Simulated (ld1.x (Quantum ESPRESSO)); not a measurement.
**Pseudopotential generation for Yb: PAW, PBE**

Task: generate the file, and judge it by its errors in other configurations, its logarithmic derivatives, its ghosts and its cutoff.

Program: ld1.x (Quantum ESPRESSO) 7.5. Reference atom: PBE, scalar-relativistic, spherical and spin-unpolarised. All values are calculated.

### 1 Starting point

The settings as typed:

```
element                 : ytterbium (Yb, Z = 70)
type                    : PAW
frozen core             : [Kr] 4d10
valence charge          : 24
reference configuration : 4f14 5s2 5p6 5d0 6s0.5 6p0 (charge +1.5)
partial waves           : 5s (bound): rcut 1.55, rcutus 1.75 bohr; 6s (bound): rcut 1.55, rcutus 1.75 bohr; 5p (bound): rcut 2.40, rcutus 3.05 bohr; 6p (bound, empty): rcut 2.40, rcutus 3.05 bohr; 5d (bound, empty): rcut 2.95, rcutus 3.10 bohr; 5d channel at 1 Ry: rcut 2.95, rcutus 3.10 bohr; 4f (bound): rcut 1.30, rcutus 1.40 bohr; 4f channel at 1.2 Ry: rcut 1.30, rcutus 1.40 bohr
local potential         : all-electron potential smoothed inside 1.30 bohr (lloc = -2)
core correction         : Bessel-smoothed model core, default radius (core density twice the valence density)
augmentation charge     : GAUSS, radius 1.10 bohr
```

An earlier all-electron run gives the scale for the radii.

All-electron outer shells of the reference configuration (PBE, scalar-relativistic, ld1.x):

| shell | level (eV) | outermost node (bohr) | outermost maximum (bohr) |
| --- | --- | --- | --- |
| 4p | -348.76 | 0.26 | 0.48 |
| 4d | -188.45 | 0.24 | 0.49 |
| 5s | -65.59 | 0.58 | 1.07 |
| 5p | -38.06 | 0.62 | 1.24 |
| 4f | -13.56 | – | 0.49 |
| 6s | -12.23 | 1.45 | 2.97 |
| 5d | -9.81 | 0.70 | 1.89 |
| 6p | -8.02 | 1.77 | 3.86 |

### 2 Generation

Input file Yb.in:

```
 &input
   title='Yb', zed=70., rel=1, dft='PBE', iswitch=3,
   config='[Xe] 4f14 5d0 6s0.5 6p0',
   nld=4, rlderiv=3.35, eminld=-7.0, emaxld=5.0, deld=0.02
 /
 &inputp
   pseudotype=3, lpaw=.true., tm=.true., lloc=-2, rcloc=1.30,
   nlcc=.true., new_core_ps=.true.,
   which_augfun='GAUSS', rmatch_augfun=1.10,
   file_pseudopw='Yb.UPF', file_wfcaegen='ae.wfc', file_wfcncgen='nc.wfc', file_beta='beta', file_chi='chi', file_wfcusgen='us.wfc'
 /
8
5S  1  0   2.00   0.00  1.55  1.75  0.0
6S  2  0   0.50   0.00  1.55  1.75  0.0
5P  2  1   6.00   0.00  2.40  3.05  0.0
6P  3  1   0.00   0.00  2.40  3.05  0.0
5D  3  2   0.00   0.00  2.95  3.10  0.0
5D  3  2   0.00   1.00  2.95  3.10  0.0
4F  4  3  14.00   0.00  1.30  1.40  0.0
4F  4  3   0.00   1.20  1.30  1.40  0.0
 &test
   configts(1)='4f14 5s2 5p6 5d0 6s0.5 6p0'
 /
```

Run with:

```
$ ld1.x < Yb.in > Yb.out
```

Output in Yb.out (without the banner and most projector matrices):

```text
     Program LD1 v.7.5
     --------------------------- All-electron run ----------------------------

     Yb
     scalar relativistic calculation

     atomic number is 70.00
     dft =PBE   lsd =0 sic =0 latt =0  beta=0.20 tr2=1.0E-14
     Exchange-correlation= PBE
                           (   1   4   3   4   0   0   0)
     mesh =1269 r(mesh) =  99.63413 a.u. xmin = -7.00 dx = 0.01250
     1 Ry =  13.60569312 eV, c = 137.03599908

     n l     nl                  e(Ry)          e(Ha)          e(eV)
     1 0     1S 1( 2.00)     -4502.2635     -2251.1317    -61256.4150
     2 0     2S 1( 2.00)      -763.4303      -381.7151    -10386.9983
     2 1     2P 1( 6.00)      -672.8641      -336.4320     -9154.7823
     3 0     3S 1( 2.00)      -172.6712       -86.3356     -2349.3116
     3 1     3P 1( 6.00)      -145.3756       -72.6878     -1977.9360
     4 0     4S 1( 2.00)       -34.5898       -17.2949      -470.6185
     4 1     4P 1( 6.00)       -25.6333       -12.8167      -348.7590
     3 2     3D 1(10.00)      -112.1696       -56.0848     -1526.1452
     5 0     5S 1( 2.00)        -4.8211        -2.4106       -65.5948
     5 1     5P 1( 6.00)        -2.7972        -1.3986       -38.0582
     4 2     4D 1(10.00)       -13.8511        -6.9255      -188.4532
     4 3     4F 1(14.00)        -0.9964        -0.4982       -13.5572
     5 2     5D 1( 0.00)        -0.7210        -0.3605        -9.8103
     6 0     6S 1( 0.50)        -0.8986        -0.4493       -12.2256
     6 1     6P 1( 0.00)        -0.5897        -0.2948        -8.0230

     final scf error:  4.7E-15 reached in  29 iterations

     Etot =  -28118.743801 Ry,  -14059.371901 Ha, -382574.999163 eV

     Ekin =   30647.340252 Ry,   15323.670126 Ha,  416978.306502 eV
     Encl =  -69169.722015 Ry,  -34584.861007 Ha, -941102.011133 eV
     Eh   =   10988.754307 Ry,    5494.377153 Ha,  149509.618904 eV
     Exc  =    -585.116345 Ry,    -292.558173 Ha,   -7960.913436 eV

     normalization and overlap integrals

     s(1S/1S) =  1.000000  <r> =   0.0197  <r2> =    0.0005  r(max) =   0.0123
     s(2S/2S) =  1.000000  <r> =   0.0833  <r2> =    0.0082  r(max) =   0.0708
     s(2P/2P) =  1.000000  <r> =   0.0741  <r2> =    0.0067  r(max) =   0.0572
     s(3S/3S) =  1.000000  <r> =   0.2167  <r2> =    0.0537  r(max) =   0.1997
     s(3P/3P) =  1.000000  <r> =   0.2162  <r2> =    0.0542  r(max) =   0.1972
     s(4S/4S) =  1.000000  <r> =   0.4879  <r2> =    0.2688  r(max) =   0.4557
     s(4P/4P) =  1.000000  <r> =   0.5183  <r2> =    0.3057  r(max) =   0.4790
     s(3D/3D) =  1.000000  <r> =   0.1961  <r2> =    0.0451  r(max) =   0.1595
     s(5S/5S) =  1.000000  <r> =   1.2078  <r2> =    1.6448  r(max) =   1.0661
     s(5P/5P) =  1.000000  <r> =   1.4442  <r2> =    2.3792  r(max) =   1.2386
     s(4D/4D) =  1.000000  <r> =   0.5601  <r2> =    0.3645  r(max) =   0.4912
     s(4F/4F) =  1.000000  <r> =   0.7833  <r2> =    0.8481  r(max) =   0.4851
     s(5D/5D) =  1.000000  <r> =   2.5983  <r2> =    8.1246  r(max) =   1.8946
     s(6S/6S) =  1.000000  <r> =   3.3935  <r2> =   12.9438  r(max) =   2.9713
     s(6P/6P) =  1.000000  <r> =   4.3591  <r2> =   21.3423  r(max) =   3.8632

     ------------------------ End of All-electron run ------------------------

     --------------------- Generating PAW atomic setup --------------------

      Generating local potential from pseudized AE potential:
      Matching radius rcloc =   1.3000
      Enforcing V''(0)=0 (lloc=-2)

      Local pseudo, rcloc= 1.286 Estimated cut-off energy=    19.20 Ry

      Computing core charge for nlcc:

       r > 0.60 : true rho core
      Core charge pseudized with two Bessel functions
      Integrated core pseudo-charge :  26.38
      Wfc-us  5S rcutus= 1.736  Estimated cut-off energy=    17.69 Ry
      Wfc-us  6S rcutus= 1.736  Estimated cut-off energy=    34.30 Ry
      Wfc-us  5P rcutus= 3.085  Estimated cut-off energy=     9.41 Ry
      Wfc-us  6P rcutus= 3.085  Estimated cut-off energy=     7.37 Ry
      Wfc-us  5D rcutus= 3.085  Estimated cut-off energy=    12.13 Ry
      Wfc-us  5D rcutus= 3.085  Estimated cut-off energy=    10.57 Ry
      Wfc-us  4F rcutus= 1.386  Estimated cut-off energy=    83.05 Ry
      Wfc-us  4F rcutus= 1.386  Estimated cut-off energy=   141.68 Ry

     Required augmentation: GAUSS   radius:    1.100000
     Message from routine us2paw:
     GAUSS augmentation functions are ususally harder than BESSEL; use BESSEL instead unless you have discontinuity in local potential

     Estimated PAW energy =-1010.572533 Ryd

     The PAW screened D coefficients
    10.57305     3.94564     0.00000     0.00000     0.00000     0.00000
     0.00000     0.00000
     3.94564     1.46534     0.00000     0.00000     0.00000     0.00000
     0.00000     0.00000
     0.00000     0.00000    -1.78856    -0.44823     0.00000     0.00000
     0.00000     0.00000
     0.00000     0.00000    -0.44823     0.10566     0.00000     0.00000
     0.00000     0.00000
     0.00000     0.00000     0.00000     0.00000    -0.13524    -0.07078
     0.00000     0.00000
     0.00000     0.00000     0.00000     0.00000    -0.07078     0.19001
     0.00000     0.00000
     0.00000     0.00000     0.00000     0.00000     0.00000     0.00000
    -2.70209    -3.06321
     0.00000     0.00000     0.00000     0.00000     0.00000     0.00000
    -3.06321   -11.69977

     The PAW descreened D coefficients (US)
    -2.34537    -1.01584     0.00000     0.00000     0.00000     0.00000
     0.00000     0.00000
    -1.01584    -0.46607     0.00000     0.00000     0.00000     0.00000
     0.00000     0.00000
     0.00000     0.00000    22.48731     7.01858     0.00000     0.00000
     0.00000     0.00000
     0.00000     0.00000     7.01858     0.54921     0.00000     0.00000
     0.00000     0.00000
     0.00000     0.00000     0.00000     0.00000     6.95188     7.93014
     0.00000     0.00000
     0.00000     0.00000     0.00000     0.00000     7.93014     6.10997
     0.00000     0.00000
     0.00000     0.00000     0.00000     0.00000     0.00000     0.00000
    12.04866     0.34000
     0.00000     0.00000     0.00000     0.00000     0.00000     0.00000
     0.34000   -16.40525

     ------------------- End of pseudopotential generation -------------------

     [... the all-electron block is printed once more ...]


     Computing logarithmic derivative in   3.34603
     Computing logarithmic derivative in   3.34603
     Computing the partial wave expansion
     R is outside the sphere for l=    0 j= 0.00
     R is outside the sphere for l=    0 j= 0.00
     R is outside the sphere for l=    1 j= 0.00
     R is outside the sphere for l=    1 j= 0.00
     R is outside the sphere for l=    2 j= 0.00
     R is outside the sphere for l=    2 j= 0.00
     R is outside the sphere for l=    3 j= 0.00
     R is outside the sphere for l=    3 j= 0.00

     ---------------------- Testing the pseudopotential ----------------------

     Yb
     scalar relativistic calculation

     atomic number is 70.00   valence charge is 24.00
     dft = SLA  PW   PBX  PBC   lsd =0 sic =0 latt =0  beta=0.20 tr2=1.0E-14
     mesh =1269 r(mesh) =  99.63413 xmin = -7.00 dx = 0.01250

     n l     nl             e AE (Ry)        e PS (Ry)    De AE-PS (Ry)
     4 3     4F   1(14.00)       -0.99644       -0.99647        0.00003
     1 0     5S   1( 2.00)       -4.82113       -4.82116        0.00004
     2 1     5P   1( 6.00)       -2.79723       -2.79724        0.00002
     3 2     5D   1( 0.00)       -0.72105       -0.72106        0.00001
     2 0     6S   1( 0.50)       -0.89856       -0.89857        0.00001
     3 1     6P   1( 0.00)       -0.58968       -0.58970        0.00001

     eps = 8.8E-16  iter =  8

     Etot =  -28118.743801 Ry,  -14059.371901 Ha, -382574.999163 eV
     Etotps = -1010.572539 Ry,    -505.286270 Ha,  -13749.539845 eV

     Ekin =     891.696493 Ry,     445.848246 Ha,   12132.148836 eV
     Encl =   -1778.826418 Ry,    -889.413209 Ha,  -24202.166367 eV
     Ehrt =     461.673727 Ry,     230.836863 Ha,    6281.391049 eV
     Ecxc =    -585.116340 Ry,    -292.558170 Ha,   -7960.913363 eV
     (Ecc =    -111.374293 Ry,     -55.687147 Ha,   -1515.324453 eV)

     ---------------------- End of pseudopotential test ----------------------
```

Run time: 4.4 s. Hardware: 1 thread of Neoverse-N1, shared host. This counts the later configuration tests of the new file too.

Partial waves on a coarse radial grid (AE all-electron, PS pseudo):

```csv
r (bohr),6s AE,6s PS,4f AE,4f PS
0.155,-0.1249,-0.1787,0.3330,0.0025
0.310,0.1297,-0.3303,0.9435,0.0347
0.465,0.1349,-0.4337,1.1488,0.1398
0.620,-0.0792,-0.4778,1.0846,0.3193
0.775,-0.2473,-0.4627,0.9377,0.5092
0.930,-0.3024,-0.3977,0.7864,0.6228
1.085,-0.2644,-0.2973,0.6539,0.6214
1.240,-0.1696,-0.1765,0.5436,0.5426
1.395,-0.0480,-0.0478,0.4533,0.4533
1.550,0.0797,0.0802,0.3797,0.3797
1.705,0.2010,0.2010,0.3197,0.3197
1.860,0.3089,0.3089,0.2704,0.2704
2.015,0.4005,0.4005,0.2299,0.2299
2.170,0.4748,0.4748,0.1963,0.1963
2.325,0.5325,0.5325,0.1683,0.1683
2.480,0.5749,0.5749,0.1448,0.1448
2.635,0.6035,0.6035,0.1251,0.1251
2.790,0.6202,0.6202,0.1083,0.1083
2.945,0.6264,0.6264,0.0940,0.0940
3.100,0.6240,0.6240,0.0817,0.0817
3.255,0.6144,0.6144,0.0712,0.0712
3.410,0.5991,0.5991,0.0621,0.0621
3.565,0.5792,0.5792,0.0542,0.0542
3.720,0.5560,0.5560,0.0474,0.0474
3.875,0.5302,0.5302,0.0415,0.0415
4.030,0.5028,0.5028,0.0363,0.0363
```

[end of part 1 of 2]
